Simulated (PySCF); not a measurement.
# C4H9NO2: runs on many settings

Aim: see how C4H9NO2 (`[H]/N=C/COCOC`) answers to the choice of functional, basis, grid and SCF options.

Programs: PySCF 2.14.0, with density-fitted response routines of our own. Each step states its level of theory. These are calculated values for one molecule in the gas phase, unless marked as measured. Atoms count from 0, in the outputs and in this text.

### Step 1. Starting geometry

16 atoms, charge 0, multiplicity 1; geometry from: GFN2-xTB.

Bonds of the start (Å): C0–O1 1.41, O1–C2 1.40, C2–O3 1.39, O3–C4 1.41, C4–C5 1.50, C5–N6 1.25, C0–H7 1.09, C0–H8 1.09, C0–H9 1.10, C2–H10 1.10, C2–H11 1.10, C4–H12 1.10, C4–H13 1.09, C5–H14 1.10, N6–H15 1.02.

### Step 2. Spin-spin couplings: CAM-B3LYP/6-311G**

Job settings and geometry (Å):

```
{"job": {"kind": "j", "xc": "CAM-B3LYP", "basis": "6-311G**"}, "charge": 0, "multiplicity": 1}
C     -1.821151     1.187497     0.679378
O     -1.342590     0.376759    -0.375085
C     -1.116635    -0.947808     0.000507
O     -0.086572    -1.126342     0.922118
C      1.229208    -1.073136     0.407972
C      1.706020     0.302082     0.034968
N      2.894177     0.627013     0.267195
H     -1.968529     2.180345     0.260281
H     -1.098799     1.231746     1.500134
H     -2.771977     0.800212     1.061651
H     -2.011568    -1.367082     0.487747
H     -0.911776    -1.484753    -0.937851
H      1.304395    -1.709730    -0.489206
H      1.875366    -1.484066     1.186423
H      0.952275     0.934426    -0.447276
H      3.160557     1.561779    -0.035400
```

Method: CAM-B3LYP/6-311G** indirect spin-spin coupling, non-relativistic, gas phase.

Command:

```bash
> OMP_NUM_THREADS=1 python probes_run.py task.json out
```

One launch serves the whole session: the jobs run in the order shown.

What it wrote:

```text
coarse grid: 13160 points
cycle   1  E = -362.7821004479  dE =  1.063e+00  |g| = 8.567e-01  |ddm| = 3.003e+00
cycle   2  E = -362.7191736283  dE =  6.293e-02  |g| = 1.076e+00  |ddm| = 1.239e+00
cycle   3  E = -362.9154315624  dE = -1.963e-01  |g| = 6.745e-02  |ddm| = 6.703e-01
cycle   4  E = -362.9160420598  dE = -6.105e-04  |g| = 4.695e-02  |ddm| = 5.908e-02
cycle   5  E = -362.9164653867  dE = -4.233e-04  |g| = 1.031e-02  |ddm| = 3.445e-02
cycle   6  E = -362.9164873846  dE = -2.200e-05  |g| = 3.357e-03  |ddm| = 1.001e-02
cycle   7  E = -362.9164898901  dE = -2.506e-06  |g| = 7.207e-04  |ddm| = 3.461e-03
final grid: 126592 points
cycle   8  E = -362.9254147111  dE = -2.988e-05  |g| = 5.153e-03  |ddm| = 1.574e-02
cycle   9  E = -362.9254149793  dE = -2.682e-07  |g| = 5.173e-03  |ddm| = 5.961e-03
cycle  10  E = -362.9254197772  dE = -4.798e-06  |g| = 6.447e-04  |ddm| = 2.907e-03
cycle  11  E = -362.9254198451  dE = -6.789e-08  |g| = 1.771e-04  |ddm| = 5.079e-04
cycle  12  E = -362.9254198517  dE = -6.601e-09  |g| = 4.148e-05  |ddm| = 1.733e-04
cycle  13  E = -362.9254198520  dE = -2.944e-10  |g| = 2.225e-05  |ddm| = 4.004e-05
converged SCF energy = -362.9254198520

Indirect spin-spin couplings (Hz)
  i      j    bonds     total        FC       PSO       DSO        SD
  0 C    1 O    1     21.046    22.185    -1.020    -0.119         -
  0 C    2 C    2     -2.110    -1.813    -0.278    -0.019         -
  0 C    3 O    3     -0.182    -0.187     0.011    -0.005         -
  0 C    5 C    5     -0.172    -0.180    -0.010     0.018         -
  0 C    7 H    1    134.001   132.896     0.330     0.776         -
  0 C    8 H    1    132.635   131.513     0.269     0.853         -
  0 C    9 H    1    128.426   127.258     0.351     0.817         -
  0 C   10 H    3      4.473     4.447    -0.011     0.036         -
  0 C   11 H    3      8.522     8.692     0.445    -0.614         -
  0 C   14 H    6      0.268     0.207    -0.158     0.220         -
  1 O    2 C    1     25.682    24.094     1.741    -0.153         -
  1 O    4 C    3      0.406     0.387     0.016     0.004         -
  1 O    5 C    4     -0.649    -0.514    -0.099    -0.036         -
  1 O    7 H    2    -11.782   -11.046    -0.789     0.052         -
  1 O    8 H    2     -2.162    -1.610    -0.655     0.102         -
  1 O    9 H    2     -2.217    -1.657    -0.681     0.121         -
  1 O   10 H    2     -1.722    -1.835     0.014     0.099         -
  1 O   11 H    2    -16.412   -16.427     0.014     0.000         -
  1 O   12 H    4     -0.398    -0.391    -0.055     0.048         -
  1 O   15 H    6     -0.510    -0.517    -0.044     0.052         -
  2 C    3 O    1     26.275    24.488     1.944    -0.157         -
  2 C    4 C    2     -2.663    -2.266    -0.390    -0.007         -
  2 C    5 C    3      0.054     0.083    -0.049     0.020         -
  2 C    7 H    3     10.002    10.155     0.417    -0.571         -
  2 C    8 H    3      1.789     1.901    -0.120     0.008         -
  2 C    9 H    3      2.024     2.085    -0.106     0.045         -
  2 C   10 H    1    149.393   148.440    -0.284     1.237         -
  2 C   11 H    1    147.808   146.860    -0.304     1.252         -
  2 C   12 H    3      3.524     3.575    -0.197     0.146         -
  2 C   13 H    3      9.864    10.017     0.375    -0.528         -
  3 O    4 C    1     22.487    23.493    -0.862    -0.144         -
  3 O    5 C    2     -0.749    -1.079     0.349    -0.019         -
  3 O    6 N    3      0.696     0.848    -0.079    -0.015    -0.058
  3 O    9 H    4     -0.331    -0.250    -0.126     0.046         -
  3 O   10 H    2    -16.641   -16.645     0.009    -0.005         -
  3 O   11 H    2     -1.016    -1.154     0.043     0.095         -
  3 O   12 H    2     -2.404    -1.889    -0.591     0.075         -
  3 O   13 H    2    -12.680   -12.032    -0.655     0.007         -
  3 O   14 H    3     -0.572    -0.563     0.041    -0.050         -
  3 O   15 H    4     -0.440    -0.519    -0.113     0.192         -
  4 C    5 C    1     50.978    52.093    -1.384     0.269         -
  4 C    6 N    2    -15.098   -15.408     0.310     0.008    -0.007
  4 C   10 H    3      9.186     9.354     0.372    -0.540         -
  4 C   11 H    3      5.504     5.494    -0.132     0.142         -
  4 C   12 H    1    125.739   124.459     0.176     1.103         -
  4 C   13 H    1    140.840   139.839    -0.061     1.062         -
  4 C   14 H    2     10.538    10.738    -0.144    -0.056         -
  4 C   15 H    3     20.398    20.584     0.397    -0.583         -
  5 C    6 N    1     -8.078   -14.874     8.766    -0.054    -1.916
  5 C   12 H    2     -3.376    -3.359    -0.062     0.045         -
  5 C   13 H    2     -4.802    -4.561    -0.185    -0.056         -
  5 C   14 H    1    150.328   149.868    -0.641     1.101         -
  5 C   15 H    2     -6.897    -3.484    -2.665    -0.747         -
  6 N   10 H    5     -0.192    -0.267    -0.076     0.141     0.010
  6 N   12 H    3     -1.392    -1.544     0.088     0.105    -0.041
  6 N   13 H    3     -1.917    -2.125     0.234    -0.032     0.005
  6 N   14 H    2      3.397     2.218     1.082     0.272    -0.175
  6 N   15 H    1    -48.255   -47.380    -0.635    -0.239    -0.001
  7 H    8 H    2    -10.105    -9.820     2.148    -2.432         -
  7 H    9 H    2    -10.642   -10.325     2.221    -2.538         -
  7 H   10 H    4     -0.631    -0.283     1.484    -1.832         -
  7 H   12 H    6     -0.207     0.012     0.951    -1.170         -
  7 H   13 H    6     -0.214     0.009     0.966    -1.190         -
  8 H    9 H    2     -8.498    -8.280     2.000    -2.219         -
  8 H   10 H    4      0.260     0.397     0.313    -0.450         -
  8 H   11 H    4     -1.049    -0.632     1.670    -2.087         -
  8 H   12 H    6     -0.247    -0.036     0.881    -1.091         -
  8 H   14 H    7      0.279     0.041    -1.292     1.530         -
  9 H   10 H    4      0.379     0.089    -1.489     1.779         -
  9 H   11 H    4     -0.754    -0.418     1.350    -1.686         -
  9 H   12 H    6     -0.240    -0.010     1.046    -1.276         -
  9 H   13 H    6     -0.235    -0.029     0.907    -1.113         -
  9 H   15 H    8     -0.171    -0.015     0.681    -0.837         -
 10 H   11 H    2     -8.404    -8.256     1.635    -1.784         -
 10 H   12 H    4     -0.519    -0.238     1.142    -1.423         -
 10 H   14 H    5     -0.289    -0.024     1.133    -1.399         -
 10 H   15 H    6     -0.201     0.041     1.022    -1.264         -
 11 H   12 H    4      0.263    -0.148    -1.913     2.324         -
 11 H   13 H    4     -0.534    -0.244     1.279    -1.569         -
 11 H   15 H    6     -0.215    -0.019     0.753    -0.949         -
 12 H   13 H    2    -14.507   -14.339     1.690    -1.859         -
 12 H   14 H    3      1.202     1.282     0.681    -0.761         -
 12 H   15 H    4     -2.987    -2.574     1.498    -1.911         -
 13 H   14 H    3      6.137     6.596     2.122    -2.581         -
 13 H   15 H    4     -1.676    -1.226     1.737    -2.187         -
 14 H   15 H    3     15.159    15.837    -0.080    -0.598         -
```

Run time: 40 s. Hardware: 1 thread of Arm Neoverse V1, shared host; peak memory 0.92 GiB.

The basis is not made for couplings: without tight functions at the nuclei these values are rough.

A choice of the couplings up to four bonds, sorted by the number of bonds, with means over like pairs; isotopes 13C, 1H, 15N, 17O:

```tsv
pair	bonds	J (Hz)	Fermi contact (Hz)	dihedral (°)
C5–H14	1	150.3	149.9	–
C2–H10	1	148.6	147.7	–
C4–H12	1	133.3	132.1	–
C0–H7	1	131.7	130.6	–
C4–C5	1	51.0	52.1	–
N6–H15	1	-48.3	-47.4	–
C2–O3	1	26.3	24.5	–
O1–C2	1	25.7	24.1	–
O3–C4	1	22.5	23.5	–
C4–N6	2	-15.1	-15.4	–
H12–H13	2	-14.5	-14.3	–
C4–H14	2	10.5	10.7	–
H7–H8	2	-9.7	-9.5	–
O1–H10	2	-9.1	-9.1	–
O3–H10	2	-8.8	-8.9	–
H10–H11	2	-8.4	-8.3	–
O3–H12	2	-7.5	-7.0	–
C5–H15	2	-6.9	-3.5	–
C4–H15	3	20.4	20.6	178
H14–H15	3	15.2	15.8	-1
C4–H10	3	7.3	7.4	–
C2–H12	3	6.7	6.8	–
C0–H10	3	6.5	6.6	–
C2–H7	3	4.6	4.7	–
H12–H14	3	3.7	3.9	–
N6–H12	3	-1.7	-1.8	–
H12–H15	4	-2.3	-1.9	–
```

Means hide unlike values in this fixed geometry: O1–H10 from -16.4 to -1.7 Hz; O3–H10 from -16.6 to -1.0 Hz; O3–H12 from -12.7 to -2.4 Hz. They hold only if the pairs exchange fast.

The spin-dipole term was solved for some atoms only; pairs without it lack that part.

The response was solved for the nuclei of C, H, N alone, so couplings that need other nuclei can be missing.

Quadrupole couplings from the field gradients of the same density:

```tsv
atom	isotope	eQq/h (MHz)	η
O3	17O	-11.8	0.80
O1	17O	-11.7	0.91
N6	14N	-5.143	0.41
```

### Step 3. Spin-spin couplings: LC-wPBE/Sadlej pVTZ

Same as in step 2 but for these lines:

```diff
@@ -1,2 +1,2 @@
-{"job": {"kind": "j", "xc": "CAM-B3LYP", "basis": "6-311G**"}, "charge": 0, "multiplicity": 1}
+{"job": {"kind": "j", "xc": "LC-wPBE", "basis": "Sadlej pVTZ", "scf": {"conv": 1e-07}}, "charge": 0, "multiplicity": 1}
 C     -1.821151     1.187497     0.679378
```

With the program's defaults for keys left out, this is: LC-wPBE/Sadlej pVTZ indirect spin-spin coupling, non-relativistic, gas phase.

What it wrote:

```text
final grid: 126592 points
cycle   1  E = -362.7054081065  dE =  1.213e+00  |g| = 8.484e-01  |ddm| = 1.977e+01
cycle   2  E = -362.7148175936  dE = -9.409e-03  |g| = 8.924e-01  |ddm| = 3.485e+00
cycle   3  E = -362.8553075377  dE = -1.405e-01  |g| = 5.417e-02  |ddm| = 2.286e+00
cycle   4  E = -362.8561064993  dE = -7.990e-04  |g| = 2.891e-02  |ddm| = 3.528e-01
cycle   5  E = -362.8562889899  dE = -1.825e-04  |g| = 1.044e-02  |ddm| = 1.116e-01
cycle   6  E = -362.8563183104  dE = -2.932e-05  |g| = 3.485e-03  |ddm| = 4.709e-02
cycle   7  E = -362.8563219009  dE = -3.590e-06  |g| = 9.153e-04  |ddm| = 1.364e-02
cycle   8  E = -362.8563222842  dE = -3.833e-07  |g| = 2.572e-04  |ddm| = 7.687e-03
cycle   9  E = -362.8563223144  dE = -3.028e-08  |g| = 9.429e-05  |ddm| = 1.998e-03
converged SCF energy = -362.8563223144

Indirect spin-spin couplings (Hz)
  i      j    bonds     total        FC       PSO       DSO        SD
  0 C    1 O    1     22.580    24.005    -1.303    -0.122         -
  0 C    2 C    2     -1.746    -1.517    -0.211    -0.018         -
  0 C    3 O    3     -0.153    -0.156     0.008    -0.005         -
  0 C    5 C    5     -0.151    -0.158    -0.011     0.018         -
  0 C    7 H    1    120.512   119.743    -0.019     0.788         -
  0 C    8 H    1    118.415   117.620    -0.071     0.866         -
  0 C    9 H    1    114.384   113.552     0.004     0.828         -
  0 C   10 H    3      3.802     3.744     0.022     0.036         -
  0 C   11 H    3      7.513     7.740     0.386    -0.613         -
  0 C   14 H    6      0.243     0.160    -0.137     0.221         -
  1 O    2 C    1     27.938    26.759     1.333    -0.155         -
  1 O    4 C    3      0.403     0.390     0.010     0.003         -
  1 O    5 C    4     -0.806    -0.696    -0.073    -0.037         -
  1 O    7 H    2    -10.920   -10.214    -0.758     0.052         -
  1 O    8 H    2     -1.691    -1.207    -0.582     0.099         -
  1 O    9 H    2     -1.599    -1.152    -0.565     0.118         -
  1 O   10 H    2     -1.165    -1.324     0.063     0.096         -
  1 O   11 H    2    -15.822   -15.802    -0.021     0.001         -
  1 O   12 H    4     -0.442    -0.428    -0.063     0.049         -
  1 O   14 H    5      0.484     0.394     0.441    -0.351         -
  1 O   15 H    6     -0.473    -0.481    -0.045     0.052         -
  2 C    3 O    1     28.189    26.839     1.509    -0.159         -
  2 C    4 C    2     -2.133    -1.815    -0.311    -0.007         -
  2 C    5 C    3      0.174     0.204    -0.052     0.021         -
  2 C    7 H    3      8.891     9.109     0.352    -0.570         -
  2 C    8 H    3      1.643     1.736    -0.102     0.009         -
  2 C    9 H    3      1.562     1.607    -0.090     0.045         -
  2 C   10 H    1    136.990   136.281    -0.533     1.242         -
  2 C   11 H    1    134.751   134.012    -0.515     1.255         -
  2 C   12 H    3      2.914     2.933    -0.165     0.146         -
  2 C   13 H    3      8.797     9.012     0.312    -0.527         -
  3 O    4 C    1     24.340    25.659    -1.173    -0.147         -
  3 O    5 C    2     -0.836    -1.158     0.341    -0.020         -
  3 O    6 N    3      0.771     0.917    -0.082    -0.015    -0.049
  3 O    9 H    4     -0.418    -0.337    -0.127     0.046         -
  3 O   10 H    2    -15.842   -15.835    -0.003    -0.004         -
  3 O   11 H    2     -0.520    -0.681     0.070     0.092         -
  3 O   12 H    2     -1.717    -1.297    -0.492     0.071         -
  3 O   13 H    2    -12.113   -11.485    -0.635     0.008         -
  3 O   14 H    3     -0.576    -0.611     0.086    -0.052         -
  3 O   15 H    4     -0.382    -0.492    -0.083     0.192         -
  4 C    5 C    1     43.499    44.582    -1.357     0.273         -
  4 C    6 N    2    -14.895   -15.198     0.302     0.009    -0.008
  4 C   10 H    3      8.212     8.434     0.317    -0.539         -
  4 C   11 H    3      4.737     4.697    -0.103     0.142         -
  4 C   12 H    1    109.878   108.873    -0.103     1.107         -
  4 C   13 H    1    127.053   126.335    -0.352     1.070         -
  4 C   14 H    2      8.663     8.915    -0.202    -0.051         -
  4 C   15 H    3     19.226    19.504     0.306    -0.584         -
  5 C    6 N    1     -4.284   -10.576     8.474    -0.054    -2.129
  5 C   12 H    2     -4.117    -4.096    -0.070     0.049         -
  5 C   13 H    2     -5.496    -5.215    -0.228    -0.054         -
  5 C   14 H    1    137.674   137.735    -1.181     1.120         -
  5 C   15 H    2     -6.613    -3.213    -2.647    -0.753         -
  6 N   12 H    3     -0.885    -1.048     0.092     0.106    -0.035
  6 N   13 H    3     -1.788    -1.972     0.207    -0.030     0.007
  6 N   14 H    2      3.549     2.384     1.089     0.271    -0.195
  6 N   15 H    1    -41.548   -41.083    -0.390    -0.248     0.173
  7 H    8 H    2    -11.917   -11.299     1.806    -2.424         -
  7 H    9 H    2    -12.425   -11.789     1.893    -2.528         -
  7 H   10 H    4     -0.845    -0.353     1.340    -1.833         -
  7 H   11 H    4     -0.326     0.170     1.512    -2.008         -
  7 H   12 H    6     -0.282     0.007     0.882    -1.171         -
  7 H   13 H    6     -0.304     0.003     0.884    -1.190         -
  7 H   14 H    7      0.186     0.004    -0.587     0.769         -
  8 H    9 H    2    -10.734   -10.214     1.688    -2.208         -
  8 H   10 H    4      0.309     0.460     0.303    -0.453         -
  8 H   11 H    4     -1.240    -0.643     1.491    -2.088         -
  8 H   12 H    6     -0.311    -0.033     0.815    -1.093         -
  8 H   14 H    7      0.425     0.041    -1.146     1.530         -
  9 H   10 H    4      0.379    -0.087    -1.308     1.773         -
  9 H   11 H    4     -0.911    -0.437     1.214    -1.687         -
  9 H   12 H    6     -0.327    -0.021     0.971    -1.278         -
  9 H   13 H    6     -0.302    -0.029     0.840    -1.113         -
  9 H   14 H    7     -0.251    -0.016     0.725    -0.959         -
  9 H   15 H    8     -0.224    -0.014     0.627    -0.838         -
 10 H   11 H    2    -10.299    -9.816     1.292    -1.775         -
 10 H   12 H    4     -0.738    -0.337     1.024    -1.424         -
 10 H   13 H    4     -0.293     0.146     1.350    -1.788         -
 10 H   14 H    5     -0.400    -0.022     1.021    -1.399         -
 10 H   15 H    6     -0.341    -0.001     0.925    -1.265         -
 11 H   12 H    4      0.271    -0.350    -1.697     2.318         -
 11 H   13 H    4     -0.793    -0.358     1.136    -1.571         -
 11 H   15 H    6     -0.285    -0.017     0.682    -0.950         -
 12 H   13 H    2    -16.028   -15.571     1.392    -1.849         -
 12 H   14 H    3      1.353     1.550     0.562    -0.759         -
 12 H   15 H    4     -3.443    -2.807     1.277    -1.913         -
 13 H   14 H    3      5.362     6.234     1.704    -2.576         -
 13 H   15 H    4     -1.870    -1.153     1.472    -2.188         -
 14 H   15 H    3     15.315    15.925    -0.000    -0.609         -
```

Run time: 76 s. Hardware: 1 thread of Arm Neoverse V1, shared host; peak memory 1 GiB.

This basis has no tight s functions, so the Fermi-contact terms are rough.

In short: J(C5,H14) 137.7 Hz, J(C2,H10) 135.9 Hz, J(C4,H12) 118.5 Hz (means over like pairs).

[end of part 1 of 2]
